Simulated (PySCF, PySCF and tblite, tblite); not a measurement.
**salicylaldehyde (C7H6O2): conformers and averaged spectra**

Aim: find the conformers of salicylaldehyde (C7H6O2) (`O=Cc1ccccc1O`), weigh them, and average their properties.

Programs: PySCF 2.14.0 with density-fitted response routines of our own, and tblite 0.8.0. All values are computed, except where a source is named. Atoms count from 0 throughout.

## Step 1: The starting structure

15 atoms, charge 0, multiplicity 1; geometry from: MMFF94s geometry.

Bonds of the start (Å): C1–C2 1.46, C1–H9 1.10, C2–C3 1.40, C2–C7 1.41, C3–C4 1.40, C3–H10 1.09, C4–C5 1.40, C4–H11 1.09, C5–C6 1.40, C5–H12 1.09, C6–C7 1.40, C6–H13 1.08, C7–O8 1.36, O0–C1 1.23, O8–H14 0.97.

## Step 2: GFN2-xTB relaxation, conformer 1

What the job is given:

```
{"job": {"xc": "GFN2-xTB", "basis": "xTB", "kind": "relax"}, "charge": 0, "multiplicity": 1}
O      3.006700    -0.053900    -0.127300
C      2.054600    -0.817700    -0.311000
C      0.675700    -0.376100    -0.124200
C     -0.369000    -1.282600    -0.347200
C     -1.696400    -0.886100    -0.171900
C     -1.991200     0.430000     0.186100
C     -0.952300     1.348500     0.395300
C      0.376700     0.949100     0.245400
O      1.337500     1.888600     0.464200
H      2.214800    -1.874800    -0.588400
H     -0.161100    -2.318900    -0.627100
H     -2.509100    -1.595100    -0.339900
H     -3.024700     0.747300     0.322600
H     -1.173800     2.368700     0.682900
H      2.207200     1.481000     0.318600
```

Started as:

```bash
$ OMP_NUM_THREADS=1 python ens_run.py task.json out
```

The driver reads the study from task.json and runs its stages one after another.

Output:

```text
step      E/eV     max force
  0    -711.65231    1.449
  1    -711.69966    1.367
  2    -711.72278    0.426
  3    -711.73209    0.244
  4    -711.73725    0.143
  5    -711.73846    0.121
  6    -711.73964    0.116
  7    -711.74087    0.114
  8    -711.74173    0.071
  9    -711.74218    0.046
 10    -711.74246    0.061
 11    -711.74273    0.067
 12    -711.74298    0.041
 13    -711.74313    0.026
 14    -711.74313    0.026
 15    -711.74317    0.019
 16    -711.74320    0.012
 17    -711.74321    0.010
 18    -711.74322    0.010
 19    -711.74323    0.012
 20    -711.74324    0.008
 21    -711.74324    0.006
 22    -711.74324    0.004
 23    -711.74325    0.004
 24    -711.74325    0.004
 25    -711.74325    0.004
```

The energy fell by 0.091 eV, and the atoms moved 0.03 Å (root mean square).

## Step 3: DFT optimisation, start 1: PBE0-D3(BJ)/def2-SVP

What the job is given:

```
{"job": {"kind": "geom", "xc": "PBE0", "basis": "def2-SVP", "d3": "d3bj", "grid": 1, "maxiter": 40}, "charge": 0, "multiplicity": 1}
O      3.017983    -0.070382    -0.134098
C      2.044416    -0.787274    -0.292566
C      0.668678    -0.370891    -0.128229
C     -0.316504    -1.294785     0.244589
C     -1.623995    -0.903103     0.403359
C     -1.974470     0.429201     0.189747
C     -1.027792     1.358217    -0.178090
C      0.308153     0.979087    -0.343597
O      1.201384     1.901198    -0.699069
H      2.175848    -1.844463    -0.583949
H     -0.026861    -2.323351     0.405384
H     -2.377666    -1.619377     0.691303
H     -3.001898     0.737307     0.314553
H     -1.288191     2.391253    -0.346203
H      1.929587     1.457178    -1.195372
```

Output:

```text
step      E/eV     max force
  0    -11429.41585   1.1686
  1    -11429.64995   1.3512
  2    -11429.77716   1.5611
  3    -11429.84875   1.4985
  4    -11429.90137   1.6443
  5    -11429.89733   1.6459
  6    -11429.92661   0.9274
  7    -11429.92347   0.6289
  8    -11429.94429   0.3552
  9    -11429.94786   0.3154
 10    -11429.95141   0.2486
 11    -11429.95485   0.1262
 12    -11429.95583   0.0900
 13    -11429.95601   0.0633
 14    -11429.95617   0.0151
```

Wall time 2.6 min (1 thread of Arm Neoverse V1, shared host); peak memory 0.61 GiB.

The energy fell by 0.540 eV, and the atoms moved 0.21 Å (root mean square).

## Step 4: DFT optimisation, start 2: PBE0-D3(BJ)/def2-SVP

What the job is given:

```
{"job": {"kind": "geom", "xc": "PBE0", "basis": "def2-SVP", "d3": "d3bj", "grid": 1, "maxiter": 40}, "charge": 0, "multiplicity": 1}
O     -2.116934     2.442700     0.041410
C     -1.988960     1.232322    -0.110819
C     -0.673108     0.568550    -0.016158
C      0.325186     1.129096     0.788908
C      1.571907     0.509695     0.885141
C      1.821832    -0.667398     0.178903
C      0.827970    -1.229951    -0.625686
C     -0.418981    -0.610493    -0.721976
O     -1.391751    -1.160525    -1.509088
H     -2.860372     0.592360    -0.325606
H      0.132978     2.047138     1.340858
H      2.346865     0.946136     1.510994
H      2.794875    -1.147383     0.256385
H      1.045870    -2.146609    -1.165904
H     -1.254854    -2.122126    -1.559987
```

Output:

```text
step      E/eV     max force
  0    -11429.35092   1.9543
  1    -11429.46818   1.0357
  2    -11429.47917   1.0260
  3    -11429.50946   0.5157
  4    -11429.47918   1.6514
  5    -11429.52080   0.1458
  6    -11429.52913   0.5442
  7    -11429.53234   0.3120
  8    -11429.53470   0.2252
  9    -11429.53563   0.1321
 10    -11429.53599   0.0333
 11    -11429.53601   0.0147
```

Wall time 2.1 min (1 thread of Arm Neoverse V1, shared host); peak memory 0.61 GiB.

Gain 0.185 eV; displacement 0.19 Å root mean square.

## Step 5: Shieldings, conformer 1: wB97X-D/pcSseg-1 in chloroform

What the job is given:

```
{"job": {"xc": "wB97X-D", "basis": "pcSseg-1", "solvent": "chloroform", "kind": "nmr", "pop": true}, "charge": 0, "multiplicity": 1}
O      2.933664    -0.013757    -0.683100
C      2.035539    -0.777293    -0.354274
C      0.655050    -0.372704    -0.167219
C     -0.326701    -1.305442     0.210499
C     -1.641604    -0.915848     0.389525
C     -1.983109     0.431772     0.189986
C     -1.036987     1.373327    -0.183147
C      0.299887     0.987464    -0.371022
O      1.197287     1.888676    -0.731938
H      2.261338    -1.855693    -0.179985
H     -0.028424    -2.347678     0.359309
H     -2.403614    -1.640595     0.680776
H     -3.019485     0.749610     0.330825
H     -1.300495     2.420924    -0.338515
H      2.066324     1.417053    -0.803959
```

Output:

```text
coarse grid: 13496 points
cycle   1  E = -420.3789340724  dE =  2.071e+00  |g| = 9.301e-01  |ddm| = 3.883e+00
cycle   2  E = -420.2687245483  dE =  1.102e-01  |g| = 1.266e+00  |ddm| = 1.812e+00
cycle   3  E = -420.5451074394  dE = -2.764e-01  |g| = 1.013e-01  |ddm| = 1.123e+00
cycle   4  E = -420.5468216117  dE = -1.714e-03  |g| = 5.844e-02  |ddm| = 1.174e-01
cycle   5  E = -420.5474203928  dE = -5.988e-04  |g| = 1.335e-02  |ddm| = 5.568e-02
cycle   6  E = -420.5474598394  dE = -3.945e-05  |g| = 4.616e-03  |ddm| = 1.740e-02
cycle   7  E = -420.5474660652  dE = -6.226e-06  |g| = 1.117e-03  |ddm| = 6.574e-03
final grid: 133104 points
cycle   8  E = -420.6215871734  dE = -1.487e-04  |g| = 3.742e-03  |ddm| = 5.427e-02
cycle   9  E = -420.6215902092  dE = -3.036e-06  |g| = 2.399e-03  |ddm| = 8.868e-03
cycle  10  E = -420.6215914353  dE = -1.226e-06  |g| = 6.766e-04  |ddm| = 2.561e-03
cycle  11  E = -420.6215915733  dE = -1.380e-07  |g| = 3.663e-04  |ddm| = 1.216e-03
cycle  12  E = -420.6215916031  dE = -2.975e-08  |g| = 7.427e-05  |ddm| = 3.962e-04
cycle  13  E = -420.6215916089  dE = -5.889e-09  |g| = 5.453e-05  |ddm| = 2.257e-04
cycle  14  E = -420.6215916102  dE = -1.305e-09  |g| = 1.603e-05  |ddm| = 1.049e-04
cycle  15  E = -420.6215916104  dE = -1.886e-10  |g| = 5.201e-06  |ddm| = 4.277e-05
converged SCF energy = -420.6215916104

GIAO shielding tensors (ppm)
atom      isotropic    diamagn.    paramagn.     s11        s22        s33       span
  0 O     -199.799     403.560    -603.359   -649.355   -314.553    364.510   1013.865
  1 C      -21.577     243.661    -265.239   -100.599    -49.018     84.886    185.485
  2 C       62.454     267.648    -205.193     -6.234     21.564    172.033    178.268
  3 C       41.902     252.142    -210.239    -63.396     16.777    172.326    235.722
  4 C       60.753     254.400    -193.647    -43.507     48.200    177.567    221.074
  5 C       37.798     254.284    -216.487    -77.773     16.297    174.868    252.641
  6 C       61.872     254.058    -192.186    -25.573     48.625    162.564    188.137
  7 C       12.581     249.267    -236.686    -67.961    -11.415    117.118    185.078
  8 O      203.394     392.931    -189.537     97.618    203.281    309.283    211.665
  9 H       21.550      27.712      -6.162     18.341     22.066     24.241      5.900
 10 H       23.559      31.459      -7.900     21.086     23.542     26.050      4.963
 11 H       24.176      29.881      -5.705     21.009     25.126     26.392      5.383
 12 H       23.516      29.116      -5.600     20.573     23.588     26.388      5.815
 13 H       24.149      29.687      -5.538     20.743     24.365     27.340      6.597
 14 H       18.542      32.345     -13.803      4.102     17.413     34.111     30.009
```

Wall time 37 s (1 thread of Arm Neoverse V1, shared host); peak memory 1.1 GiB.

Key values: HOMO -8.61 eV, LUMO -0.30 eV; dipole 3.86 D.

The fields below are evaluated on a grid from the run's orbitals.

Frontier orbitals at wB97X-D/pcSseg-1, with the share of their density that lies nearest to each atom:

```csv
orbital,energy (eV),lies on
HOMO,-8.61,"C4 23 %; O8 17 %; C6, C7 about 14 % each"
LUMO,-0.30,C1 24 %; O0 17 %; C5 14 %
```

ELF in a plane through or near 15 of the atoms.

Ten even steps from '0' (0.00) to '9' (1.00):
```
0000000000000000000000000000
0000000000000000000000000000
0000000000000000000000000000
0000000000018995000000000000
0000001561039998001772000000
0000019999029998118999300000
0000018999107986449999400000
0000002898315371824985000000
0003553442953975624510000000
0015888743917541289645530000
0004884472269841357399994000
0002578850054256595699994000
0000134248673176825269970000
0000000289437235897100000000
0000000146787105999600000000
0000000003787104999700000000
0000000001453001898100000000
0000000000000000000000000000
0000000000000000000000000000
0000000000000000000000000000
```
The map spans 11.3 Å across and 10.0 Å up, centred on the molecule. Atoms in the plane (x, y in Å): O0 (-3.0, -0.2), C1 (-2.1, 0.7), C2 (-0.7, 0.3), C3 (0.3, 1.4), C4 (1.6, 1.0), C5 (2.0, -0.3), C6 (1.1, -1.3), C7 (-0.3, -1.0), O8 (-1.2, -2.0), H9 (-2.4, 1.7), H10 (-0.1, 2.4), H11 (2.4, 1.8), H12 (3.1, -0.6), H13 (1.4, -2.4), H14 (-2.1, -1.6).

On the surface of density 0.002 e/bohr³ the electrostatic potential runs from -1.49 V near O0 to 1.53 V near H10.

## Step 6: Single-point energy, conformer 1: PBE0/def2-SVPD in chloroform

The job, as its differences from that of step 5:

```diff
@@ -1,2 +1,2 @@
-{"job": {"xc": "wB97X-D", "basis": "pcSseg-1", "solvent": "chloroform", "kind": "nmr", "pop": true}, "charge": 0, "multiplicity": 1}
+{"job": {"xc": "PBE0", "basis": "def2-SVPD", "solvent": "chloroform", "kind": "sp"}, "charge": 0, "multiplicity": 1}
 O      2.933664    -0.013757    -0.683100
```

Output:

```text
coarse grid: 13496 points
cycle   1  E = -419.8545242641  dE =  1.646e+00  |g| = 8.177e-01  |ddm| = 1.634e+01
cycle   2  E = -419.5708274599  dE =  2.837e-01  |g| = 1.461e+00  |ddm| = 4.545e+00
cycle   3  E = -419.9797195156  dE = -4.089e-01  |g| = 1.815e-01  |ddm| = 3.218e+00
cycle   4  E = -419.9864906632  dE = -6.771e-03  |g| = 6.316e-02  |ddm| = 7.168e-01
cycle   5  E = -419.9871834181  dE = -6.928e-04  |g| = 2.134e-02  |ddm| = 1.357e-01
cycle   6  E = -419.9872808576  dE = -9.744e-05  |g| = 5.244e-03  |ddm| = 1.001e-01
cycle   7  E = -419.9872862744  dE = -5.417e-06  |g| = 1.295e-03  |ddm| = 1.834e-02
final grid: 133104 points
cycle   8  E = -420.0578962216  dE = -2.603e-05  |g| = 1.246e-02  |ddm| = 3.385e-01
cycle   9  E = -420.0578235158  dE =  7.271e-05  |g| = 2.276e-02  |ddm| = 9.405e-02
cycle  10  E = -420.0579284583  dE = -1.049e-04  |g| = 1.726e-03  |ddm| = 5.581e-02
cycle  11  E = -420.0579290782  dE = -6.199e-07  |g| = 4.411e-04  |ddm| = 6.685e-03
cycle  12  E = -420.0579291141  dE = -3.588e-08  |g| = 1.267e-04  |ddm| = 1.368e-03
cycle  13  E = -420.0579291175  dE = -3.420e-09  |g| = 4.068e-05  |ddm| = 6.721e-04
cycle  14  E = -420.0579291179  dE = -3.573e-10  |g| = 1.249e-05  |ddm| = 1.854e-04
converged SCF energy = -420.0579291179
```

Wall time 16 s (1 thread of Arm Neoverse V1, shared host); peak memory 0.94 GiB.

Key values: HOMO -6.90 eV, LUMO -2.07 eV; dipole 3.94 D.

## Step 7: Shieldings, conformer 2: wB97X-D/pcSseg-1 in chloroform

What the job is given:

```
{"job": {"xc": "wB97X-D", "basis": "pcSseg-1", "solvent": "chloroform", "kind": "nmr", "pop": false}, "charge": 0, "multiplicity": 1}
O     -2.222512     2.301821     0.450663
C     -1.986270     1.247470    -0.090877
C     -0.679435     0.563254    -0.006321
C      0.353195     1.150893     0.735191
C      1.596594     0.545096     0.842791
C      1.815539    -0.673882     0.194857
C      0.805470    -1.276168    -0.547495
C     -0.448994    -0.665062    -0.654411
O     -1.454136    -1.215568    -1.360595
H     -2.762358     0.723867    -0.696601
H      0.131449     2.104073     1.221476
H      2.393708     1.011883     1.424416
H      2.788344    -1.166158     0.268525
H      0.984716    -2.231339    -1.050752
H     -1.152787    -2.036668    -1.763491
```

Output:

```text
coarse grid: 13496 points
cycle   1  E = -420.3567552644  dE =  2.026e+00  |g| = 9.594e-01  |ddm| = 3.885e+00
cycle   2  E = -420.2238050997  dE =  1.330e-01  |g| = 1.342e+00  |ddm| = 2.314e+00
cycle   3  E = -420.5370195796  dE = -3.132e-01  |g| = 1.016e-01  |ddm| = 1.486e+00
cycle   4  E = -420.5387452540  dE = -1.726e-03  |g| = 6.035e-02  |ddm| = 1.259e-01
cycle   5  E = -420.5393997435  dE = -6.545e-04  |g| = 1.294e-02  |ddm| = 6.409e-02
cycle   6  E = -420.5394433691  dE = -4.363e-05  |g| = 4.864e-03  |ddm| = 2.018e-02
cycle   7  E = -420.5394515512  dE = -8.182e-06  |g| = 1.290e-03  |ddm| = 9.015e-03
final grid: 133104 points
cycle   8  E = -420.6128634699  dE = -1.680e-04  |g| = 3.952e-03  |ddm| = 5.691e-02
cycle   9  E = -420.6128671268  dE = -3.657e-06  |g| = 2.534e-03  |ddm| = 9.061e-03
cycle  10  E = -420.6128685223  dE = -1.395e-06  |g| = 9.326e-04  |ddm| = 2.640e-03
cycle  11  E = -420.6128687437  dE = -2.214e-07  |g| = 4.051e-04  |ddm| = 1.929e-03
cycle  12  E = -420.6128687888  dE = -4.510e-08  |g| = 1.210e-04  |ddm| = 3.843e-04
cycle  13  E = -420.6128687983  dE = -9.523e-09  |g| = 6.904e-05  |ddm| = 3.820e-04
cycle  14  E = -420.6128688005  dE = -2.216e-09  |g| = 1.766e-05  |ddm| = 1.251e-04
cycle  15  E = -420.6128688008  dE = -3.033e-10  |g| = 7.150e-06  |ddm| = 5.530e-05
converged SCF energy = -420.6128688008

GIAO shielding tensors (ppm)
atom      isotropic    diamagn.    paramagn.     s11        s22        s33       span
  0 O     -273.201     400.145    -673.346   -863.412   -368.564    412.371   1275.783
  1 C      -10.665     241.629    -252.294    -95.897    -39.889    103.791    199.688
  2 C       58.482     262.469    -203.987     -7.438     22.832    160.051    167.489
  3 C       47.809     250.706    -202.898    -60.594     19.387    184.633    245.226
  4 C       58.904     254.743    -195.839    -46.609     45.589    177.731    224.341
  5 C       39.353     254.885    -215.533    -76.170     21.140    173.088    249.258
  6 C       64.180     258.511    -194.331    -22.925     58.272    157.194    180.118
  7 C       17.831     251.578    -233.748    -67.689     -0.272    121.452    189.141
  8 O      221.930     390.661    -168.732    163.207    243.748    258.834     95.626
  9 H       20.950      27.376      -6.426     17.003     21.309     24.539      7.536
 10 H       23.075      31.627      -8.552     19.098     23.589     26.540      7.442
 11 H       24.108      30.008      -5.900     20.737     25.129     26.459      5.721
 12 H       23.597      29.605      -6.008     20.635     23.676     26.479      5.844
 13 H       24.367      31.232      -6.866     20.900     24.618     27.582      6.682
 14 H       26.260      31.138      -4.878     18.333     24.584     35.863     17.530
```

Run time: 29 s. Hardware: 1 thread of Arm Neoverse V1, shared host; peak memory 1.1 GiB.

Key values: HOMO -8.70 eV, LUMO -0.09 eV; dipole 5.96 D.

## Step 8: Single-point energy, conformer 2: PBE0/def2-SVPD in chloroform

The job, as its differences from that of step 7:

```diff
@@ -1,2 +1,2 @@
-{"job": {"xc": "wB97X-D", "basis": "pcSseg-1", "solvent": "chloroform", "kind": "nmr", "pop": false}, "charge": 0, "multiplicity": 1}
+{"job": {"xc": "PBE0", "basis": "def2-SVPD", "solvent": "chloroform", "kind": "sp"}, "charge": 0, "multiplicity": 1}
 O     -2.222512     2.301821     0.450663
```

Output:

```text
coarse grid: 13496 points
cycle   1  E = -419.8283582358  dE =  1.619e+00  |g| = 8.524e-01  |ddm| = 1.217e+01
cycle   2  E = -419.4811162451  dE =  3.472e-01  |g| = 1.578e+00  |ddm| = 4.928e+00
cycle   3  E = -419.9677741257  dE = -4.867e-01  |g| = 1.900e-01  |ddm| = 3.673e+00
cycle   4  E = -419.9749017634  dE = -7.128e-03  |g| = 6.792e-02  |ddm| = 5.458e-01
cycle   5  E = -419.9756840354  dE = -7.823e-04  |g| = 2.110e-02  |ddm| = 1.505e-01
cycle   6  E = -419.9757799709  dE = -9.594e-05  |g| = 5.083e-03  |ddm| = 8.018e-02
cycle   7  E = -419.9757855329  dE = -5.562e-06  |g| = 1.391e-03  |ddm| = 1.625e-02
final grid: 133104 points
cycle   8  E = -420.0475549886  dE = -1.752e-05  |g| = 1.216e-02  |ddm| = 3.396e-01
cycle   9  E = -420.0474878837  dE =  6.710e-05  |g| = 2.212e-02  |ddm| = 8.688e-02
cycle  10  E = -420.0475856522  dE = -9.777e-05  |g| = 1.809e-03  |ddm| = 4.549e-02
cycle  11  E = -420.0475863502  dE = -6.980e-07  |g| = 3.937e-04  |ddm| = 4.766e-03
cycle  12  E = -420.0475863808  dE = -3.061e-08  |g| = 1.101e-04  |ddm| = 1.148e-03
cycle  13  E = -420.0475863835  dE = -2.745e-09  |g| = 3.072e-05  |ddm| = 5.888e-04
cycle  14  E = -420.0475863838  dE = -2.148e-10  |g| = 1.169e-05  |ddm| = 1.257e-04
converged SCF energy = -420.0475863838
```

It took 16 s on 1 thread of Arm Neoverse V1, shared host; peak memory 0.94 GiB.

In short: HOMO -6.98 eV, LUMO -1.91 eV; dipole 6.17 D.

## Step 9: Couplings, conformer 1: B3LYP/pcSseg-1+pcJ-1

What the job is given:

```
{"job": {"xc": "B3LYP", "basis": {"default": "pcSseg-1", "H": "pcJ-1"}, "nuclei": ["H", "F", "P", "Si", "B"], "kind": "j"}, "charge": 0, "multiplicity": 1}
O      2.933664    -0.013757    -0.683100
C      2.035539    -0.777293    -0.354274
C      0.655050    -0.372704    -0.167219
C     -0.326701    -1.305442     0.210499
C     -1.641604    -0.915848     0.389525
C     -1.983109     0.431772     0.189986
C     -1.036987     1.373327    -0.183147
C      0.299887     0.987464    -0.371022
O      1.197287     1.888676    -0.731938
H      2.261338    -1.855693    -0.179985
H     -0.028424    -2.347678     0.359309
H     -2.403614    -1.640595     0.680776
H     -3.019485     0.749610     0.330825
H     -1.300495     2.420924    -0.338515
H      2.066324     1.417053    -0.803959
```

Output:

```text
coarse grid: 13496 points
cycle   1  E = -420.5177212891  dE =  1.672e+00  |g| = 9.657e-01  |ddm| = 3.838e+00
cycle   2  E = -419.9816034412  dE =  5.361e-01  |g| = 1.915e+00  |ddm| = 3.077e+00
cycle   3  E = -420.6724795546  dE = -6.909e-01  |g| = 2.928e-01  |ddm| = 2.485e+00
cycle   4  E = -420.6906770132  dE = -1.820e-02  |g| = 9.720e-02  |ddm| = 3.574e-01
cycle   5  E = -420.6922534430  dE = -1.576e-03  |g| = 3.833e-02  |ddm| = 1.007e-01
cycle   6  E = -420.6925667115  dE = -3.133e-04  |g| = 9.610e-03  |ddm| = 4.163e-02
cycle   7  E = -420.6925857047  dE = -1.899e-05  |g| = 2.391e-03  |ddm| = 9.280e-03
cycle   8  E = -420.6925869418  dE = -1.237e-06  |g| = 5.939e-04  |ddm| = 2.563e-03
final grid: 133104 points
cycle   9  E = -420.7826416741  dE = -4.141e-05  |g| = 6.455e-03  |ddm| = 3.952e-02
cycle  10  E = -420.7826206204  dE =  2.105e-05  |g| = 1.195e-02  |ddm| = 1.594e-02
cycle  11  E = -420.7826504652  dE = -2.984e-05  |g| = 1.940e-03  |ddm| = 1.199e-02
cycle  12  E = -420.7826511997  dE = -7.345e-07  |g| = 3.437e-04  |ddm| = 1.995e-03
cycle  13  E = -420.7826512192  dE = -1.957e-08  |g| = 2.059e-04  |ddm| = 5.095e-04
cycle  14  E = -420.7826512286  dE = -9.366e-09  |g| = 4.000e-05  |ddm| = 2.046e-04
cycle  15  E = -420.7826512289  dE = -3.178e-10  |g| = 1.726e-05  |ddm| = 5.066e-05
converged SCF energy = -420.7826512289

Indirect spin-spin couplings (Hz)
  i      j    bonds     total        FC       PSO       DSO        SD
  9 H   10 H    4      0.183    -0.142    -1.534     1.858         -
  9 H   11 H    5     -0.158    -0.056     0.622    -0.724         -
  9 H   12 H    6     -0.184     0.012     0.920    -1.116         -
  9 H   13 H    5      0.415     0.653     1.164    -1.401         -
  9 H   14 H    5     -0.230     0.150     1.163    -1.543         -
 10 H   11 H    3      8.612     8.851     0.138    -0.377         -
 10 H   12 H    4      1.243     1.551     1.479    -1.787         -
 10 H   13 H    5      0.254     0.568     1.472    -1.787         -
 11 H   12 H    3      8.024     8.224     0.192    -0.393         -
 11 H   13 H    4      0.551     0.864     1.453    -1.766         -
 12 H   13 H    3      9.511     9.737     0.121    -0.347         -
 12 H   14 H    5      0.302     0.567     1.340    -1.605         -
 13 H   14 H    4     -0.347    -0.012     2.057    -2.393         -
```

Run time: 26 s. Hardware: 1 thread of Arm Neoverse V1, shared host; peak memory 1 GiB.

In short: HOMO -6.70 eV, LUMO -2.24 eV; dipole 3.07 D.

(Part 1 of 2 ends here.)
